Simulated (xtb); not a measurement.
# GFN2-xTB run of C2H9B2P (SMILES CCBBP), part 2 of 2

xtb 6.7.1. Earlier steps stand in the parts before.

## (3) The distorted shape

The input, xcontrol:

```
$chrg 0
$spin 0
$end
```

The input, geom.xyz:

```xyz
14

C     -1.772730     1.552126     1.009992
C     -0.397500     0.942026     0.731582
B     -0.330500    -0.154424    -0.414618
B      0.964190    -1.109464    -0.637738
P      2.553360    -0.469754    -1.416088
H     -2.191650     1.985596     0.104172
H     -2.460470     0.790026     1.371352
H     -1.708020     2.335076     1.765002
H      0.021540     0.572086     1.671692
H      0.282010     1.743486     0.415442
H     -1.252530    -0.189794    -1.147358
H      1.076520    -2.561000    -0.170220
H      2.068630     0.410196    -2.371208
H      2.810190    -1.492014    -2.314408
```

Command:

```sh
$ xtb --gfn 2 --grad --input xcontrol -- geom.xyz | tee run.log
```

The program printed:

```text
* xtb version 6.7.1
   ID    Z sym.   atoms
    1    6 C      1, 2
    2    5 B      3, 4
    3   15 P      5
    4    1 H      6-14

           -------------------------------------------------
          |                Calculation Setup                |
           -------------------------------------------------

          program call               : xtb --gfn 2 --grad --input xcontrol -- geom.xyz
          coordinate file            : geom.xyz
          omp threads                :                     1

molecular fragmentation (1/2 indicates fragments):
11111111111211
# atoms in fragment 1/2:    13     1
 fragment masses (1/2) :       84.68        1.01
CMA distance (Bohr)    :   5.094
constraining FC (au)   :  0.0500

           -------------------------------------------------
          |                 G F N 2 - x T B                 |
           -------------------------------------------------

      * Hamiltonian:
        H0-scaling (s, p, d)           1.850000    2.230000    2.230000
        zeta-weighting                 0.500000
      * Dispersion:
        s8                             2.700000
        a1                             0.520000
        a2                             5.000000
        s9                             5.000000
      * Repulsion:
        kExp                           1.500000    1.000000
        rExp                           1.000000
      * Coulomb:
        alpha                          2.000000
        third order                    shell-resolved
        anisotropic                    true
        a3                             3.000000
        a5                             4.000000
        cn-shift                       1.200000
        cn-exp                         4.000000
        max-rad                        5.000000

          ...................................................
          :                      SETUP                      :
          :.................................................:
          :  # basis functions                  35          :
          :  # atomic orbitals                  34          :
          :  # shells                           20          :
          :  # electrons                        28          :
          :  max. iterations                   250          :
          :  Hamiltonian                  GFN2-xTB          :
          :  restarted?                      false          :
          :  GBSA solvation                  false          :
          :  PC potential                    false          :
          :  electronic temp.          300.0000000     K    :
          :  accuracy                    1.0000000          :
          :  -> integral cutoff          0.2500000E+02      :
          :  -> integral neglect         0.1000000E-07      :
          :  -> SCF convergence          0.1000000E-05 Eh   :
          :  -> wf. convergence          0.1000000E-03 e    :
          :  Broyden damping             0.4000000          :
          :  net charge                          0          :
          :  unpaired electrons                  0          :
          ...................................................

 iter      E             dE          RMSdq      gap      omega  full diag
   1    -13.6167317 -0.136167E+02  0.892E+00    2.88       0.0  T
   2    -13.8065198 -0.189788E+00  0.704E+00    2.06       1.0  T
   3    -13.8900913 -0.835715E-01  0.406E+00    3.02       1.0  T
   4    -13.8734492  0.166421E-01  0.203E+00    2.42       1.0  T
   5    -13.9321064 -0.586572E-01  0.591E-01    2.92       1.0  T
   6    -13.9344412 -0.233488E-02  0.383E-01    2.97       1.0  T
   7    -13.9354608 -0.101956E-02  0.997E-02    2.93       1.0  T
   8    -13.9354572  0.356086E-05  0.545E-02    2.93       1.0  T
   9    -13.9354715 -0.142199E-04  0.833E-03    2.92       3.2  T
  10    -13.9354715 -0.807298E-07  0.269E-03    2.92       9.9  T
  11    -13.9354715 -0.191172E-08  0.112E-03    2.92      23.9  T
  12    -13.9354716 -0.948774E-08  0.298E-04    2.92      89.8  T
  13    -13.9354716 -0.287901E-09  0.159E-04    2.92     168.3  T

   *** convergence criteria satisfied after 13 iterations ***

         #    Occupation            Energy/Eh            Energy/eV
      -------------------------------------------------------------
         1        2.0000           -0.6439299             -17.5222
       ...           ...                  ...                  ...
         8        2.0000           -0.4563584             -12.4181
         9        2.0000           -0.4511404             -12.2762
        10        2.0000           -0.4335912             -11.7986
        11        2.0000           -0.4237822             -11.5317
        12        2.0000           -0.4079277             -11.1003
        13        2.0000           -0.3941690             -10.7259
        14        2.0000           -0.3727911             -10.1442 (HOMO)
        15                         -0.2655399              -7.2257 (LUMO)
        16                         -0.2438412              -6.6353
        17                         -0.1800101              -4.8983
        18                         -0.1252438              -3.4081
        19                         -0.0385460              -1.0489
       ...                                ...                  ...
        34                          0.9684875              26.3539
      -------------------------------------------------------------
                  HL-Gap            0.1072512 Eh            2.9185 eV
             Fermi-level           -0.3191655 Eh           -8.6849 eV

 SCC (total)                   0 d,  0 h,  0 min,  0.005 sec
 SCC setup                      ...        0 min,  0.000 sec (  1.471%)
 Dispersion                     ...        0 min,  0.000 sec (  1.018%)
 classical contributions        ...        0 min,  0.000 sec (  0.356%)
 integral evaluation            ...        0 min,  0.001 sec ( 14.681%)
 iterations                     ...        0 min,  0.003 sec ( 50.907%)
 molecular gradient             ...        0 min,  0.002 sec ( 30.534%)
 printout                       ...        0 min,  0.000 sec (  0.918%)

         :::::::::::::::::::::::::::::::::::::::::::::::::::::
         ::                     SUMMARY                     ::
         :::::::::::::::::::::::::::::::::::::::::::::::::::::
         :: total energy             -13.776732674778 Eh    ::
         :: gradient norm              0.075171375387 Eh/a0 ::
         :: HOMO-LUMO gap              2.918453435456 eV    ::
         ::.................................................::
         :: SCC energy               -13.935464204780 Eh    ::
         :: -> isotropic ES            0.031393593367 Eh    ::
         :: -> anisotropic ES          0.005259544052 Eh    ::
         :: -> anisotropic XC          0.004875226588 Eh    ::
         :: -> dispersion             -0.008166590405 Eh    ::
         :: repulsion energy           0.158731530002 Eh    ::
         :: add. restraining           0.000000000000 Eh    ::
         :: total charge              -0.000000000000 e     ::
         :::::::::::::::::::::::::::::::::::::::::::::::::::::

           -------------------------------------------------
          |                Property Printout                |
           -------------------------------------------------

    * Orbital Energies and Occupations

         #    Occupation            Energy/Eh            Energy/eV
      -------------------------------------------------------------
         1        2.0000           -0.6439299             -17.5222
         2        2.0000           -0.5992405             -16.3062
         3        2.0000           -0.5571394             -15.1605
         4        2.0000           -0.4999003             -13.6030
         5        2.0000           -0.4918050             -13.3827
         6        2.0000           -0.4779560             -13.0058
         7        2.0000           -0.4647314             -12.6460
         8        2.0000           -0.4563584             -12.4181
         9        2.0000           -0.4511404             -12.2762
        10        2.0000           -0.4335912             -11.7986
        11        2.0000           -0.4237822             -11.5317
        12        2.0000           -0.4079277             -11.1003
        13        2.0000           -0.3941690             -10.7259
        14        2.0000           -0.3727911             -10.1442 (HOMO)
        15                         -0.2655399              -7.2257 (LUMO)
        16                         -0.2438412              -6.6353
        17                         -0.1800101              -4.8983
        18                         -0.1252438              -3.4081
        19                         -0.0385460              -1.0489
        20                         -0.0141997              -0.3864
        21                          0.0510041               1.3879
        22                          0.0579619               1.5772
        23                          0.1252015               3.4069
        24                          0.1641674               4.4672
        25                          0.1710477               4.6544
       ...                                ...                  ...
        34                          0.9684875              26.3539
      -------------------------------------------------------------
                  HL-Gap            0.1072512 Eh            2.9185 eV
             Fermi-level           -0.3191655 Eh           -8.6849 eV

     #   Z          covCN         q      C6AA      α(0)
     1   6 C        3.749    -0.100    22.478     6.762
     2   6 C        3.720    -0.128    23.075     6.861
     3   5 B        2.809     0.170    18.711     7.227
     4   5 B        2.200     0.195    33.545    11.858
     5  15 P        2.916    -0.159   167.589    23.260
     6   1 H        0.925     0.032     2.552     2.498
     7   1 H        0.925     0.030     2.587     2.515
     8   1 H        0.925     0.027     2.631     2.536
     9   1 H        0.924     0.031     2.575     2.510
    10   1 H        0.924     0.047     2.361     2.403
    11   1 H        0.936    -0.080     4.906     3.463
    12   1 H        0.278    -0.136    16.502     7.381
    13   1 H        0.977     0.029     2.600     2.520
    14   1 H        0.977     0.043     2.403     2.422

 Mol. C6AA /au·bohr⁶  :       2478.296604
 Mol. C8AA /au·bohr⁸  :      73327.992574
 Mol. α(0) /au        :         84.216463

Wiberg/Mayer (AO) data.
largest (>0.10) Wiberg bond orders for each atom

 ---------------------------------------------------------------------------
     #   Z sym  total        # sym  WBO       # sym  WBO       # sym  WBO
 ---------------------------------------------------------------------------
     1   6 C    3.997 --     2 C    1.015     7 H    0.989     6 H    0.989
                             8 H    0.987
     2   6 C    3.978 --     3 B    1.020     1 C    1.015     9 H    0.964
                            10 H    0.935
     3   5 B    3.234 --     4 B    1.086     2 C    1.020    11 H    0.950
     4   5 B    3.250 --     5 P    1.116     3 B    1.086    12 H    0.905
     5  15 P    3.112 --     4 B    1.116    13 H    0.948    14 H    0.941
     6   1 H    0.999 --     1 C    0.989
     7   1 H    0.999 --     1 C    0.989
     8   1 H    0.999 --     1 C    0.987
     9   1 H    0.999 --     2 C    0.964
    10   1 H    0.998 --     2 C    0.935
    11   1 H    0.994 --     3 B    0.950
    12   1 H    0.981 --     4 B    0.905
    13   1 H    0.999 --     5 P    0.948
    14   1 H    0.998 --     5 P    0.941
 ---------------------------------------------------------------------------

Topologies differ in total number of bonds
Writing topology from bond orders to xtbtopo.mol

molecular dipole:
                 x           y           z       tot (Debye)
 q only:       -0.170       0.221      -0.100
   full:       -0.288       0.214      -0.173       1.013
molecular quadrupole (traceless):
                xx          xy          yy          xz          yz          zz
 q only:       -1.420       1.235      -0.968       0.021       0.296       2.388
  q+dip:       -4.609      -0.446       1.110       0.043       0.810       3.499
   full:       -5.160       0.322       0.624      -0.411       0.724       4.536

           -------------------------------------------------
          | TOTAL ENERGY              -13.776732674778 Eh   |
          | GRADIENT NORM               0.075171375387 Eh/α |
          | HOMO-LUMO GAP               2.918453435456 eV   |
           -------------------------------------------------

------------------------------------------------------------------------
------------------------------------------------------------------------
 total:
 * wall-time:     0 d,  0 h,  0 min,  0.011 sec
 *  cpu-time:     0 d,  0 h,  0 min,  0.011 sec
 * ratio c/w:     1.000 speedup
 SCF:
 * wall-time:     0 d,  0 h,  0 min,  0.005 sec
 *  cpu-time:     0 d,  0 h,  0 min,  0.005 sec
 * ratio c/w:     1.000 speedup
```

Standard error:

```text
normal termination of xtb
```

Run time: 0.033 s. Hardware: 1 thread of Intel Xeon 6975P-C (Granite Rapids), shared host.

## (4) Results

The summary covers parts 1 to 2.

Level: GFN2-xTB.

| quantity | value |
| --- | --- |
| first shape: total energy | -13.80272 Eh |
| first shape: dipole moment | 0.79 D |
| first shape: HOMO energy | -10.03 eV |
| first shape: LUMO energy | -7.06 eV |
| first shape: HOMO–LUMO gap | 2.96 eV |
| first shape: dispersion energy | -18.84 kJ/mol |
| first shape: largest force on an atom | 0.016 eV/Å |
| first shape: mean polarisability (D4 model) | 75.9 bohr³ |
| distorted shape: total energy | -13.77673 Eh |
| distorted shape: dipole moment | 1.01 D |
| distorted shape: HOMO energy | -10.14 eV |
| distorted shape: LUMO energy | -7.23 eV |
| distorted shape: HOMO–LUMO gap | 2.92 eV |
| distorted shape: dispersion energy | -21.44 kJ/mol |
| distorted shape: largest force on an atom | 2.963 eV/Å |
| distorted shape: mean polarisability (D4 model) | 84.2 bohr³ |
| energy change with the B4–H12 bond stretched from 1.176 to 1.529 Å | 0.707 eV |

**Reading.** With the B4–H12 bond stretched from 1.176 to 1.529 Å the energy rises by 0.71 eV (16.3 kcal/mol).
